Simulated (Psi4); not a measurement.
# BP86/def2-SVPD (core potential, sweep point 2) run of CH5Sb (SbH2Me)

What is the vertical electron affinity of CH5Sb (SbH2Me) at BP86/def2-SVPD (core potential, sweep point 2)? 

The calculation is run with Psi4 1.11.

## (1) The structure to begin with

CH5Sb has 7 atoms, charge 0, and is taken as a singlet. As SMILES, `[H][Sb]([H])[CH3]`. The shape comes from GFN2-xTB, which is rough for such elements, and wasn't checked as a minimum.

Bond lengths: Sb1–C4 2.158 Å, Sb1–H2 1.697 Å, Sb1–H3 1.697 Å, C4–H5 1.084 Å, C4–H6 1.084 Å, C4–H7 1.084 Å. Angles: Sb1–C4–H5 109.6°, Sb1–C4–H6 110.3°, Sb1–C4–H7 109.6°, H2–Sb1–C4 92.2°, H3–Sb1–C4 92.2°, H5–C4–H6 109.3°, H5–C4–H7 108.7°, H6–C4–H7 109.3°, H2–Sb1–H3 88.5°.

## (2) A single-point energy at BP86/def2-SVPD (core potential, sweep point 2)

File calc.py:

```python
import psi4

psi4.set_memory(1600000000)
psi4.set_num_threads(1)
psi4.core.set_output_file('ch5sb.out', False)

mol = psi4.geometry("""
0 1
Sb     0.91024328     1.61675519     1.92442150
H      3.52802419     1.62433299     0.07167731
H     -0.34451597     3.87059374     0.01848152
C     -0.80250999    -1.38983687    -0.23517642
H      0.12071570    -3.16410073     0.20718957
H     -0.62602847    -1.01586007    -2.24057268
H     -2.78592874    -1.54188424     0.25397919
units bohr
symmetry c1
""")

psi4.set_options(dict(basis='def2-SVPD', puream=True, scf_type='pk', dft_radial_points=99, dft_spherical_points=590))

energy_value, wavefunction = psi4.energy("BP86", return_wfn=True)
print(f'BP86 energy: {energy_value:.10f} Eh')
```

Started as:

```
$ python calc.py
```

ch5sb.out:

```text
=> Loading Basis Set <=

    Name: DEF2-SVPD
    Role: ORBITAL
    Keyword: BASIS

    !!!  WARNING: ECP capability is in beta. Please check occupations closely.  !!!

         ---------------------------------------------------------
                                   SCF
                              RKS Reference
                        1 Threads,   1525 MiB Core
         ---------------------------------------------------------

  ==> Geometry <==

    Molecular point group: c1
    Full point group: C1

    Geometry (in Bohr), charge = 0, multiplicity = 1:

       Center              X                  Y                   Z               Mass
    ------------   -----------------  -----------------  -----------------  -----------------
         SB           0.183035433934     0.322269710543     0.270510691569   120.903812000000
         H            2.800816343934     0.329847510543    -1.582233498431     1.007825032230
         H           -1.071723816066     2.576108260543    -1.635429288431     1.007825032230
         C           -1.529717836066    -2.684322349457    -1.889087228431    12.000000000000
         H           -0.606492146066    -4.458586209457    -1.446721238431     1.007825032230
         H           -1.353236316066    -2.310345549457    -3.894483488431     1.007825032230
         H           -3.513136586066    -2.836369719457    -1.399931618431     1.007825032230

  Running in c1 symmetry.

  Rotational constants: A =      1.89673  B =      0.23571  C =      0.23537 [cm^-1]
  Rotational constants: A =  56862.45386  B =   7066.33472  C =   7056.17761 [MHz]
  Nuclear repulsion =   74.751963520597201

  Charge       = 0
  Multiplicity = 1
  Electrons    = 34
  Nalpha       = 17
  Nbeta        = 17

  ==> Algorithm <==

[... 70 lines left out ...]
    Weights Tolerance      =       1.00E-15
[... 47 lines left out ...]
                        Total Energy        Delta E     RMS |[F,P]|
[... 1 line left out ...]
   @RKS iter SAD:  -279.92104846618673   -2.79921e+02   0.00000e+00
   @RKS iter   1:  -280.89294737041718   -9.71899e-01   1.04300e-02 ADIIS/DIIS
   @RKS iter   2:  -280.34563451120545    5.47313e-01   1.40658e-02 ADIIS/DIIS
   @RKS iter   3:  -281.39884634528011   -1.05321e+00   2.39978e-03 ADIIS/DIIS
   @RKS iter   4:  -281.42715113746999   -2.83048e-02   1.25191e-03 ADIIS/DIIS
   @RKS iter   5:  -281.43527246091531   -8.12132e-03   2.28976e-04 ADIIS/DIIS
   @RKS iter   6:  -281.43562656016178   -3.54099e-04   5.95452e-05 DIIS
   @RKS iter   7:  -281.43565160846680   -2.50483e-05   1.27082e-05 DIIS
   @RKS iter   8:  -281.43565274363499   -1.13517e-06   1.57880e-06 DIIS
   @RKS iter   9:  -281.43565276056859   -1.69336e-08   2.71263e-07 DIIS
  Energy and wave function converged.
[... 1 line left out ...]
  ==> Post-Iterations <==

   Electrons on quadrature grid:
      Ntotal   =   33.9999982275 ; deviation = -1.773e-06

    Orbital Energies [Eh]
    ---------------------

    Doubly Occupied:

       1A     -9.914451     2A     -5.492998     3A     -3.761797
       4A     -3.761788     5A     -3.756240     6A     -1.202828
       7A     -1.202367     8A     -1.198095     9A     -1.198040
      10A     -1.195163    11A     -0.634782    12A     -0.505875
      13A     -0.371681    14A     -0.369692    15A     -0.293229
      16A     -0.285995    17A     -0.228064

    Virtual:

      18A     -0.036723    19A     -0.027082    20A     -0.002492
      21A      0.046436    22A      0.057343    23A      0.086975
      24A      0.091576    25A      0.092120    26A      0.095606
[... 21 lines of this table left out ...]
      90A     19.054588    91A     19.257389    92A     54.868820

    Final Occupation by Irrep:
              A
    DOCC [    17 ]
    NA   [    17 ]
    NB   [    17 ]

  @RKS Final Energy:  -281.43565276056859

   => Energetics <=

    Nuclear Repulsion Energy =             74.7519635205972008
    One-Electron Energy =                -622.7966337602796330
    Two-Electron Energy =                 293.3677704584273442
    DFT Exchange-Correlation Energy =     -26.7587529793134813
    Empirical Dispersion Energy =           0.0000000000000000
    VV10 Nonlocal Energy =                  0.0000000000000000
    Total Energy =                       -281.4356527605685869

Computation Completed

Properties will be evaluated at   0.000000,   0.000000,   0.000000 [a0]

Properties computed using the SCF density matrix

 Multipole Moments:

 ------------------------------------------------------------------------------------
     Multipole            Electronic (a.u.)      Nuclear  (a.u.)        Total (a.u.)
 ------------------------------------------------------------------------------------

 L = 1.  Multiply by 2.5417464519 to convert [e a0] to [Debye]
 Dipole X            :          8.5736507           -8.7122646           -0.1386139
 Dipole Y            :         15.1533452          -15.3930765           -0.2397312
 Dipole Z            :         15.0359517          -15.0715766           -0.0356249
 Magnitude           :                                                    0.2792024

 ------------------------------------------------------------------------------------

	total time  =         13 seconds =       0.22 minutes
```

On the terminal:

```text
BP86 energy: -281.4356527606 Eh
```

Run time: 14 s. Hardware: 1 thread of Intel Xeon Platinum 8488C (Sapphire Rapids), shared host; peak memory 0.87 GiB.

## (3) The doublet anion, same level

File run.py:

```python
import psi4

psi4.set_memory('1600 MB')
psi4.set_num_threads(1)
psi4.core.set_output_file('output.dat', False)

m = psi4.geometry("""
-1 2
Sb     0.91024328     1.61675519     1.92442150
H      3.52802419     1.62433299     0.07167731
H     -0.34451597     3.87059374     0.01848152
C     -0.80250999    -1.38983687    -0.23517642
H      0.12071570    -3.16410073     0.20718957
H     -0.62602847    -1.01586007    -2.24057268
H     -2.78592874    -1.54188424     0.25397919
units bohr
symmetry c1
""")

psi4.set_options({
    'basis': 'def2-SVPD',
    'reference': 'uks',
    'puream': True,
    'scf_type': 'pk',
    'dft_radial_points': 99,
    'dft_spherical_points': 590,
    'maxiter': 150,
})

e, wfn = psi4.energy("BP86", molecule=m, return_wfn=True)
print(f'total energy {e:.8f} hartree = {e * 27.211386:.5f} eV')
```

Started as:

```
$ python run.py
```

output.dat:

```text
=> Loading Basis Set <=

    Name: DEF2-SVPD
    Role: ORBITAL
    Keyword: BASIS

    !!!  WARNING: ECP capability is in beta. Please check occupations closely.  !!!

         ---------------------------------------------------------
                                   SCF
                              UKS Reference
                        1 Threads,   1525 MiB Core
         ---------------------------------------------------------

  ==> Geometry <==

    Molecular point group: c1
    Full point group: C1

    Geometry (in Bohr), charge = -1, multiplicity = 2:

       Center              X                  Y                   Z               Mass
    ------------   -----------------  -----------------  -----------------  -----------------
         SB           0.183035433934     0.322269710543     0.270510691569   120.903812000000
         H            2.800816343934     0.329847510543    -1.582233498431     1.007825032230
         H           -1.071723816066     2.576108260543    -1.635429288431     1.007825032230
         C           -1.529717836066    -2.684322349457    -1.889087228431    12.000000000000
         H           -0.606492146066    -4.458586209457    -1.446721238431     1.007825032230
         H           -1.353236316066    -2.310345549457    -3.894483488431     1.007825032230
         H           -3.513136586066    -2.836369719457    -1.399931618431     1.007825032230

  Running in c1 symmetry.

  Rotational constants: A =      1.89673  B =      0.23571  C =      0.23537 [cm^-1]
  Rotational constants: A =  56862.45386  B =   7066.33472  C =   7056.17761 [MHz]
  Nuclear repulsion =   74.751963520597201

  Charge       = -1
  Multiplicity = 2
  Electrons    = 35
  Nalpha       = 18
  Nbeta        = 17

  ==> Algorithm <==

[... 118 lines left out ...]
                        Total Energy        Delta E     RMS |[F,P]|
[... 2 lines left out ...]
   @UKS iter   1:  -280.46684748744877   -5.45799e-01   1.29006e-02 DIIS/ADIIS
[... 1 line left out ...]
   @UKS iter   3:  -281.36701758553397   -2.88766e+00   2.01124e-03 DIIS/ADIIS
[... 1 line left out ...]
   @UKS iter   5:  -281.39719864486011   -4.72251e-02   4.23771e-04 DIIS/ADIIS
[... 1 line left out ...]
   @UKS iter   7:  -281.39840608240320   -1.20254e-04   5.49299e-05 DIIS
[... 1 line left out ...]
   @UKS iter   9:  -281.39843032211002   -2.36666e-06   3.98605e-06 DIIS
[... 1 line left out ...]
   @UKS iter  11:  -281.39843050304728   -2.21343e-08   3.02971e-07 DIIS
[... 9 lines left out ...]
   @Spin Contamination Metric:   1.136813590E-03
[... 1 line left out ...]
   @S^2 Observed:                7.511368136E-01
[... 1 line left out ...]
   @S   Observed:                5.000000000E-01
[... 21 lines left out ...]
    Beta Occupied:

       1A     -9.722536     2A     -5.303949     3A     -3.574245
       4A     -3.570188     5A     -3.568250     6A     -1.013735
       7A     -1.012477     8A     -1.010239     9A     -1.007868
      10A     -1.006318    11A     -0.450799    12A     -0.319978
      13A     -0.189987    14A     -0.187549    15A     -0.112652
      16A     -0.100902    17A     -0.044610

    Beta Virtual:

      18A      0.126697    19A      0.140981    20A      0.142290
      21A      0.188487    22A      0.209318    23A      0.229850
      24A      0.232252    25A      0.242325    26A      0.243137
[... 21 lines of this table left out ...]
      90A     19.241490    91A     19.447774    92A     55.057801

    Final Occupation by Irrep:
              A
    DOCC [    17 ]
    SOCC [     1 ]
    NA   [    18 ]
    NB   [    17 ]

  @UKS Final Energy:  -281.39843050304728

   => Energetics <=

    Nuclear Repulsion Energy =             74.7519635205972008
    One-Electron Energy =                -629.0392075581873996
    Two-Electron Energy =                 299.8049051265762728
    DFT Exchange-Correlation Energy =     -26.9160915920333714
    Empirical Dispersion Energy =           0.0000000000000000
    VV10 Nonlocal Energy =                  0.0000000000000000
    Total Energy =                       -281.3984305030472797

  UHF NO Occupations:
  HONO-2 :   16  A 1.9998595
  HONO-1 :   17  A 1.9997327
  HONO-0 :   18  A 1.0000000
  LUNO+0 :   19  A 0.0002673
  LUNO+1 :   20  A 0.0001405
  LUNO+2 :   21  A 0.0000811
  LUNO+3 :   22  A 0.0000313

Computation Completed

Properties will be evaluated at   0.000000,   0.000000,   0.000000 [a0]

Properties computed using the SCF density matrix

 Multipole Moments:

 ------------------------------------------------------------------------------------
     Multipole            Electronic (a.u.)      Nuclear  (a.u.)        Total (a.u.)
 ------------------------------------------------------------------------------------

 L = 1.  Multiply by 2.5417464519 to convert [e a0] to [Debye]
 Dipole X            :          9.2193620           -8.7122646            0.5070975
 Dipole Y            :         16.2896360          -15.3930765            0.8965595
 Dipole Z            :         15.8713595          -15.0715766            0.7997829
 Magnitude           :                                                    1.3040781

 ------------------------------------------------------------------------------------

	total time  =         21 seconds =       0.35 minutes
```

Standard output:

```text
total energy -281.39843050 hartree = -7657.24131 eV
```

Run time: 23 s. Hardware: 1 thread of Intel Xeon Platinum 8488C (Sapphire Rapids), shared host; peak memory 0.87 GiB.

## (4) What came out

Level: BP86/def2-SVPD (core potential, sweep point 2).

```
                                         quantity          value
                      singlet CH5Sb: total energy  -281.43565 Eh
                     singlet CH5Sb: dipole moment         0.71 D
                       singlet CH5Sb: HOMO energy       -6.21 eV
                       singlet CH5Sb: LUMO energy       -1.00 eV
                     singlet CH5Sb: HOMO–LUMO gap        5.21 eV
                      doublet anion: total energy  -281.39843 Eh
doublet anion: HOMO energy (highest over α and β)        2.92 eV
 doublet anion: LUMO energy (lowest over α and β)        3.45 eV
                              doublet anion: ⟨S²⟩          0.751
vertical electron affinity (to the doublet anion)      -1.013 eV
```

In words: The anion lies 1.01 eV (98 kJ/mol) above the neutral: the electron isn't bound at this level, and such a value depends on the basis. The HOMO of this anion lies above zero, so its frontier levels hang on the basis. The HOMO (doublet anion) lies at positive energy, 2.92 eV, as semi-local functionals often give for anions: either the electron is unbound or self-interaction and a compact basis push the level up; values depend on the basis.
